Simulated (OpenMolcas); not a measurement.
# A workflow on CH6NPSi (SMILES C1NP[SiH2]1)

Wanted: a single-point energy (HF/ANO-RCC-MB), then the energy (CASSCF(2,2)/ANO-RCC-VDZP), then an energy scan (CASPT2(2,2)/ANO-RCC-VDZP), then the energy along one coordinate (SC-NEVPT2(2,2)/ANO-RCC-VDZP), then the energy along one coordinate (MC-PDFT[tPBE](2,2)/ANO-RCC-VDZP) of CH6NPSi. 

Program for the calculation: OpenMolcas 26.06.

## 1. The molecule

CH6NPSi: 10 atoms, total charge 0, spin state singlet. As SMILES, `C1NP[SiH2]1`. The coordinates come from a PBE0-D4/def2-TZVP relaxation.

Bond lengths: C1–N2 1.466 Å, N2–P3 1.737 Å, C1–Si4 1.900 Å, P3–Si4 2.263 Å, C1–H5 1.094 Å, C1–H6 1.100 Å, N2–H7 1.012 Å, P3–H8 1.446 Å, Si4–H9 1.486 Å, Si4–H10 1.487 Å. Some angles: C1–N2–P3 108.8°, N2–C1–Si4 91.6°, N2–P3–Si4 73.5°, C1–Si4–P3 77.1°, C1–N2–H7 117.6°, P3–N2–H7 119.0°, N2–C1–H5 113.0°, N2–C1–H6 113.4°, Si4–C1–H5 118.7°, Si4–C1–H6 110.6°.

## 2. The energy at HF/ANO-RCC-MB (DKH2) (run 1)

File mol.xyz:

```xyz
10

C     -0.518900     0.753700    -0.280300
N      0.388700     0.867200     0.865200
P      0.973900    -0.716000     1.275900
Si     0.382300    -0.797300    -0.907400
H     -0.525900     1.647300    -0.910700
H     -1.554200     0.512400     0.003600
H      0.126500     1.500500     1.609100
H     -0.253100    -1.393600     1.631500
H      1.493100    -0.499900    -1.848100
H     -0.429200    -1.925500    -1.435800
```

File step1.inp:

```
* CH6NPSi Hartree-Fock
>>> EXPORT MOLCAS_PRINT=2

&GATEWAY
 Coord=mol.xyz
 Basis=ANO-RCC-MB
 Group=NoSym

&SEWARD

&SCF
 PrOrbitals=0

&LOCALISATION
 Occupied
 Freeze
 Pipek-Mezey

&LOCALISATION
 FileOrb=$Project.LocOrb
 Virtual
 Pipek-Mezey
```

On the command line:

```bash
export MOLCAS_MEM=1860
pymolcas step1.inp > step1.log
```

Standard output (excerpt; [...] marks lines left out):

```text
--- Start Module: gateway ---
[...]
--- Stop Module: gateway /rc=_RC_ALL_IS_WELL_ ---
[...]
      Basis functions           34
[...]
       Convergence after  10 Iterations
[...]
::    Total SCF energy                               -726.6412880751
[...]
      Total spin, S                                     0.0000000000
[...]
      Total electronic charge=   48.000000
      Total            charge=   -0.000000
[...]
      Dipole Moment (debye):
      Origin of the operator (angstrom)=    0.4277   -0.2577    0.2410
                   X= -1.9391E+00               Y=  2.9611E-01               Z= -4.2280E-01           Total=  2.0066E+00
      Quadrupole Moment (debye*angstrom):
[...]
--- Start Module: localisation ---
[...]
--- Stop Module: localisation /rc=_RC_ALL_IS_WELL_ ---
--- Start Module: localisation ---
[...]
--- Stop Module: localisation /rc=_RC_ALL_IS_WELL_ ---
[...]
```

Run time: 5.7 s. Hardware: 1 thread of AMD EPYC 7R43 (Zen 3), shared host; peak memory 0.38 GiB.

## 3. A single-point energy at CASSCF(2,2)/ANO-RCC-VDZP (DKH2, RICD fitting) (run 2)

mol.xyz is that of step 2.

File step2.input:

```
>>> EXPORT MOLCAS_PRINT=2
&gateway
coord
mol.xyz
basis
ANO-RCC-MB
group
NoSym
&seward
&rasscf
fileorb
$CurrDir/step1.LocOrb
alter
1
1 25 29
spin
1
nactel
2 0 0
inactive
23
ras2
2
orblisting
Nothing
>>> COPY $Project.RunFile RUNFIL1
>>> COPY $Project.RasOrb INPORB
&gateway
coord
mol.xyz
basis
ANO-RCC-VDZP
group
NoSym
ricd
&seward
>>> COPY $Project.RunFile RUNFIL2
&expbas
&rasscf
fileorb
$Project.ExpOrb
spin
1
nactel
2 0 0
inactive
23
ras2
2
orblisting
Nothing
```

On the command line:

```bash
export MOLCAS_MEM=1860
pymolcas step2.input > step2.log
```

Standard output (excerpt; [...] marks lines left out):

```text
--- Start Module: gateway ---
[...]
      Basis functions           34
[...]
      Number of active orbitals                  2
[...]
      Spin quantum number                      0.0
[...]
      Active orbitals                            2
[...]
      Number of CSFs                             3
[...]
      Number of root(s) required                 1
[...]
      Convergence after 11 iterations
[...]
      printout of CI-coefficients larger than  0.05 for root  1
      energy=    -726.657685
      conf/sym  11     Coeff  Weight
             1  20   0.99213 0.98431
             3  02  -0.12525 0.01569
      Natural orbitals and occupation numbers for root  1
      sym 1:   1.968626   0.031374
      ************************************************************************************************************************
      *                                                    Final results                                                     *
[...]
::    RASSCF root number  1 Total energy:   -726.65768503
[...]
      Basis functions           94
[...]
      Convergence after 14 iterations
[...]
::    RASSCF root number  1 Total energy:   -726.98304485
[...]
      Total electronic charge=   48.000000
      Total            charge=   -0.000000
[...]
```

It took 17 s on 1 thread of AMD EPYC 7R43 (Zen 3), shared host; peak memory 0.38 GiB.

## 4. The energy along one coordinate at CASPT2(2,2)/ANO-RCC-VDZP (DKH2, RICD fitting, ipea shift 0.25 Eh, pt2 variant SS) (run 3)

File step3.inp:

```
>>> COPY $CurrDir/step2.RasOrb $Project.RasOrb
>>> ForEach K in (1, 2, 3, 4, 5, 6, 7, 8, 9)

&GATEWAY
  Coord=$CurrDir/point$K.xyz
  Basis=ANO-RCC-VDZP
  Group=NoSym
  RICD

&SEWARD

&RASSCF
  FileOrb=$Project.RasOrb
  Spin=1
  Nactel=2 0 0
  Inactive=23
  Ras2=2
  OrbListing=Nothing

&CASPT2
  Imaginary=0.2
  Frozen=12
>>> EndDo
```

On the command line:

```bash
export MOLCAS_MEM=1860
pymolcas step3.inp > step3.log
```

Standard output:

```text
--- Start Module: gateway ---

                                              &GATEWAY

                       available to each process: 1.9 GB of memory, 1 thread

++    Symmetry information:
      ---------------------

                    Character Table for C1

                             E
                    a        1  x, y, xy, Rz, z, xz, Ry, yz, Rx, I
--

++    Basis set information:
      ----------------------

      Basis set label: C.ANO-RCC...3S2P1D.

      Electronic valence basis set:
      ------------------
      Associated Effective Charge   6.000000 au
      Associated Actual Charge      6.000000 au
      Nuclear Model: Point charge

      Shell  nPrim  nBasis  Cartesian Spherical Contaminant
         s      14       3        X
         p       9       2        X
         d       4       1                 X

      Basis set label: N.ANO-RCC...3S2P1D.

      Electronic valence basis set:
      ------------------
      Associated Effective Charge   7.000000 au
      Associated Actual Charge      7.000000 au
      Nuclear Model: Point charge

      Shell  nPrim  nBasis  Cartesian Spherical Contaminant
         s      14       3        X
         p       9       2        X
         d       4       1                 X

      Basis set label: P.ANO-RCC...4S3P1D.

      Electronic valence basis set:
      ------------------
      Associated Effective Charge  15.000000 au
      Associated Actual Charge     15.000000 au
      Nuclear Model: Point charge

      Shell  nPrim  nBasis  Cartesian Spherical Contaminant
         s      17       4        X
         p      12       3        X
         d       5       1                 X

      Basis set label: SI.ANO-RCC...4S3P1D.

      Electronic valence basis set:
      ------------------
      Associated Effective Charge  14.000000 au
      Associated Actual Charge     14.000000 au
      Nuclear Model: Point charge

      Shell  nPrim  nBasis  Cartesian Spherical Contaminant
         s      17       4        X
         p      12       3        X
         d       5       1                 X

      Basis set label: H.ANO-RCC...2S1P.

      Electronic valence basis set:
      ------------------
      Associated Effective Charge   1.000000 au
      Associated Actual Charge      1.000000 au
      Nuclear Model: Point charge

      Shell  nPrim  nBasis  Cartesian Spherical Contaminant
         s       8       2        X
         p       4       1        X
--

++    Molecular structure info:
      -------------------------

                    ************************************************
                    **** Cartesian Coordinates / bohr, angstrom ****
                    ************************************************

     Center  Label                x              y              z                     x              y              z
        1      C1              -1.213193       1.295829      -0.462276             -0.641994       0.685723      -0.244626
        2      N2               0.501923       1.510313       1.702405              0.265606       0.799223       0.900874
        3      P3               1.607790      -1.481502       2.478516              0.850806      -0.783977       1.311574
[... 6 lines of this table left out ...]
       10      H10             -1.043684      -3.767126      -2.645855             -0.552294      -1.993477      -1.400126

                    ***************************************
                    *    InterNuclear Distances / bohr    *
                    ***************************************

               1 C1            2 N2            3 P3            4 SI4           5 H5            6 H6
    1 C1       0.000000
    2 N2       2.770103        0.000000
    3 P3       4.931508        3.282719        0.000000
    4 SI4      3.590985        4.595071        4.277381        0.000000
[... 5 lines of this table left out ...]
   10 H10      5.516362        7.010536        6.205930        2.809645        6.826590        5.756955

               7 H7            8 H8            9 H9           10 H10
    7 H7       0.000000
    8 H8       5.362609        0.000000
    9 H9       7.977561        7.361913        0.000000
   10 H10      8.725071        5.867326        4.589181        0.000000

                    *******************************************
                    *    InterNuclear Distances / angstrom    *
                    *******************************************

               1 C1            2 N2            3 P3            4 SI4           5 H5            6 H6
    1 C1       0.000000
    2 N2       1.465875        0.000000
    3 P3       2.609641        1.737140        0.000000
    4 SI4      1.900268        2.431607        2.263493        0.000000
[... 5 lines of this table left out ...]
   10 H10      2.919133        3.709816        3.284037        1.486800        3.612476        3.046449

               7 H7            8 H8            9 H9           10 H10
    7 H7       0.000000
    8 H8       2.837771        0.000000
    9 H9       4.221543        3.895756        0.000000
   10 H10      4.617109        3.104855        2.428490        0.000000

                    **************************************
                    *    Valence Bond Angles / degree    *
                    **************************************
                          Atom centers                 Phi
                      2 N2       1 C1       5 H5       113.03
                      2 N2       1 C1       6 H6       113.45
                      5 H5       1 C1       6 H6       108.78
                      1 C1       2 N2       7 H7       117.56
                      9 H9       4 SI4     10 H10      109.57

[... 151 lines left out ...]
      Convergence after 12 iterations
[... 12 lines left out ...]
      conf/sym  11     Coeff  Weight
[... 14 lines left out ...]
      RASSCF energy for state  1                   -726.97266939
[... 42 lines left out ...]
      Dipole Moment (debye):
[... 111 lines left out ...]
      Imaginary shift                            0.20
[... 49 lines left out ...]
      Total energy:            -727.4968180891
[... 314 lines left out ...]
                                         RASSCF iterations: Energy and convergence statistics
[... 21 lines left out ...]
      energy=    -726.983044
[... 11 lines left out ...]
++    Final optimization conditions:
[... 17 lines left out ...]
      Von Neumann Entropy (Root   1) =  0.08524
[... 99 lines left out ...]
 ###    WARNING: User changed nr of frozen orbitals.                         ###
[... 89 lines left out ...]
      Reference energy:        -726.9830442706
[... 249 lines left out ...]
      Nuclear repulsion energy =  221.68940090
[... 89 lines left out ...]
      printout of CI-coefficients larger than  0.05 for root  1
[... 9 lines left out ...]
      *                                                    Final results                                                     *
[... 19 lines left out ...]
::    RASSCF root number  1 Total energy:   -726.97859611
[... 88 lines left out ...]
      Spin density orbitals for root   1 are written to the SPDORB.1 file
[... 99 lines left out ...]
  FINAL CASPT2 RESULT:
[... 25 lines left out ...]
::    CASPT2 Root  1     Total energy:   -727.50255348
[... 312 lines left out ...]
      Note: transformation to natural orbitals
[... 8 lines left out ...]
      Natural orbitals and occupation numbers for root  1
[... 20 lines left out ...]
      Final state energy(ies):
[... 90 lines left out ...]
      Natural orbitals for root   1 are written to the RASORB.1 file
[... 72 lines left out ...]
 Compute H0 matrices for state    1
[... 34 lines left out ...]
      Reference weight:           0.82984
[... 322 lines left out ...]
      Convergence after 12 iterations
[... 12 lines left out ...]
      conf/sym  11     Coeff  Weight
[... 14 lines left out ...]
      RASSCF energy for state  1                   -726.93358093
[... 42 lines left out ...]
      Dipole Moment (debye):
[... 112 lines left out ...]
      Imaginary shift                            0.20
[... 49 lines left out ...]
      Total energy:            -727.4582460658
[... 314 lines left out ...]
                                         RASSCF iterations: Energy and convergence statistics
[... 21 lines left out ...]
      energy=    -726.906099
[... 11 lines left out ...]
++    Final optimization conditions:
[... 17 lines left out ...]
      Von Neumann Entropy (Root   1) =  0.51227
[... 99 lines left out ...]
 ###    WARNING: User changed nr of frozen orbitals.                         ###
[... 87 lines left out ...]
      Reference energy:        -726.9060986834
[... 249 lines left out ...]
      Nuclear repulsion energy =  217.99935296
[... 89 lines left out ...]
      printout of CI-coefficients larger than  0.05 for root  1
[... 9 lines left out ...]
      *                                                    Final results                                                     *
[... 19 lines left out ...]
::    RASSCF root number  1 Total energy:   -726.88606777
[... 88 lines left out ...]
      Spin density orbitals for root   1 are written to the SPDORB.1 file
[... 96 lines left out ...]
  FINAL CASPT2 RESULT:
[... 25 lines left out ...]
::    CASPT2 Root  1     Total energy:   -727.41090831
[... 312 lines left out ...]
      Note: transformation to natural orbitals
[... 8 lines left out ...]
      Natural orbitals and occupation numbers for root  1
[... 20 lines left out ...]
      Final state energy(ies):
[... 90 lines left out ...]
      Natural orbitals for root   1 are written to the RASORB.1 file
[... 72 lines left out ...]
 Compute H0 matrices for state    1
[... 32 lines left out ...]
      Reference weight:           0.82713
[... 323 lines left out ...]
      Convergence after 13 iterations
[... 12 lines left out ...]
      conf/sym  11     Coeff  Weight
[... 14 lines left out ...]
      RASSCF energy for state  1                   -726.87217153
[... 42 lines left out ...]
      Dipole Moment (debye):
[... 26 lines left out ...]
      Total       -0.2957  -0.5324   0.0883   0.6003   0.0965   0.0818   0.2174  -0.0024  -0.1255  -0.1283
--

      Natural Bond Order analysis for root number:  1

++    Natural Bond Order analysis
      ---------------------------
      Based on LoProp computed density
      -------------------------------------------------------------------------------------
      Atom A       Atom B       Bond Order
        C1           SI4            0.776
      -------------------------------------------------------------------------------------
      NBO located      1.552 electrons involved in    1 bonds.
      NBO located      0.991 non-bonded electrons on atom C1
      NBO located      1.000 non-bonded electrons on atom N2
      NBO located      1.004 non-bonded electrons on atom P3
      NBO located      0.998 non-bonded electrons on atom P3
      NBO located      1.000 non-bonded electrons on atom P3
      NBO located      0.999 non-bonded electrons on atom P3
      NBO located      1.000 non-bonded electrons on atom P3
      NBO located      0.971 non-bonded electrons on atom SI4
      NBO located      1.001 non-bonded electrons on atom SI4
      NBO located      1.000 non-bonded electrons on atom SI4
      NBO located      0.999 non-bonded electrons on atom SI4
      NBO located      1.000 non-bonded electrons on atom SI4
      The remaining   13.464 electrons are to be considered as diffuse
--

--

      Average orbitals are written to the RASORB file
      Natural orbitals for root   1 are written to the RASORB.1 file
      Spin density orbitals for root   1 are written to the SPDORB.1 file

--- Stop Module: rasscf /rc=_RC_ALL_IS_WELL_ ---
--- Module rasscf spent 5 seconds ---

--- Start Module: caspt2 ---

                                              &CASPT2

                       available to each process: 1.9 GB of memory, 1 thread

 ###############################################################################
 ###    WARNING: User changed nr of frozen orbitals.                         ###
 ###############################################################################

++    Wave function specifications:
      -----------------------------

      Number of closed shell electrons          22
      Number of electrons in active shells       2
      Max number of holes in RAS1 space          0
      Max number of electrons in RAS3 space      0
      Number of inactive orbitals               11
      Number of active orbitals                  2
      Number of secondary orbitals              69
      Spin quantum number                      0.0
      State symmetry                             1
      Number of CSFs                             3
      Number of CASSCF root(s) available         1
      CASPT2 state passed to geometry opt.       1
      A file JOBMIX will be created
      This is a CASSCF or RASSCF reference function
--

++    Orbital specifications:
      -----------------------

      Symmetry species                           1
                                                 a
      Frozen orbitals                           12
      Inactive orbitals                         11
      Active orbitals                            2
      Secondary orbitals                        69
      Deleted orbitals                           0
      Number of basis functions                 94
--

++    CASPT2 specifications:
      ----------------------

      Type of calculation                        SS-CASPT2
      Fock operator                              state-specific
      IPEA shift                                 0.25
      Real shift                                 0.00
      Imaginary shift                            0.20
      The input orbitals will be transformed to quasi-canonical
--

--------------------------------------------------------------------------------
 Estimated memory requirements:
  POLY3 :                   250070
  RHS:                      595676
  SIGMA :                   568780
  PRPCTL:                        0
 Available workspace:    232484812

++ CASPT2 computation for group   1

********************************************************************************
 Multi-State initialization phase begins for group   1
--------------------------------------------------------------------------------
********************************************************************************
 Compute H0 matrices for state    1
--------------------------------------------------------------------------------
--------------------------------------------------------------------------------
 H0 matrices have been computed.

********************************************************************************
  CASPT2 EQUATION SOLUTION
--------------------------------------------------------------------------------

  Total nr of CASPT2 parameters:
   Before reduction:      426416
   After  reduction:      415537

 Variance of |WF0>:       1.5503438540

 The contributions to the second order correlation energy in atomic units.
-----------------------------------------------------------------------------------------------------------------------------
  IT.      VJTU        VJTI        ATVX        AIVX        VJAI        BVAT        BJAT        BJAI        TOTAL       RNORM
-----------------------------------------------------------------------------------------------------------------------------
   1    -0.000000   -0.000046    0.000000   -0.007308   -0.020013   -0.000066   -0.032852   -0.457434   -0.517719    0.000690
   2    -0.000000   -0.000046    0.000000   -0.007345   -0.020019   -0.000066   -0.032860   -0.457438   -0.517775    0.000069
   3    -0.000000   -0.000046    0.000000   -0.007345   -0.020020   -0.000066   -0.032860   -0.457439   -0.517776    0.000009
-----------------------------------------------------------------------------------------------------------------------------

  FINAL CASPT2 RESULT:

      Reference energy:        -726.8721715277
      E2 (Non-variational):      -0.5177754907
      Shift correction:          -0.0039918336
      E2 (Variational):          -0.5217673243
      Total energy:            -727.3939388519
      Residual norm:              0.0000009389
      Reference weight:           0.82796

      Contributions to the CASPT2 correlation energy
      Active & Virtual Only:         -0.0000659726
      One Inactive Excited:          -0.0402050108
      Two Inactive Excited:          -0.4775045073

++ Denominators, etc.
--------------------------------------------------------------------------------------------------------------
 Report on small energy denominators, large coefficients, and large energy contributions.
CASE  SYMM ACTIVE-MIX  NON-ACTIVE INDICES          DENOMINATOR     RHS VALUE       COEFFICIENT     CONTRIBUTION
VJTU     1  Mu1.0001  In1.023                       0.26276737      0.00000024      0.00030611      0.00000000
ATVX     1  Mu1.0001  Se1.026                       0.29385818      0.00000040     -0.00000477     -0.00000000
--

   (Skipping property calculation,
    use PROP keyword to activate)
--

  Total CASPT2 energies:
::    CASPT2 Root  1     Total energy:   -727.39393885

  A NEW JOBIPH FILE NAMED 'JOBMIX' IS PREPARED.
********************************************************************************
--- Stop Module: caspt2 /rc=_RC_ALL_IS_WELL_ ---
--- Module caspt2 spent 1 second ---

>>> END FOREACH

.##################.
.# Happy landing! #.
.##################.

    Timing: Wall=105.53 User=95.40 System=8.78
```

It took 1.8 min on 1 thread of AMD EPYC 7R43 (Zen 3), shared host; peak memory 0.082 GiB.

The scan, from its lowest point:

```
H8–P3 (Å)  energy (kJ/mol)
    1.301             26.8
    1.446              0.0
    1.591             11.7
    1.808             58.0
    2.097            128.1
    2.458            198.7
    2.892            252.3
    3.471            284.8
    4.338            296.9
```

(Part 1 of 3 ends here.)
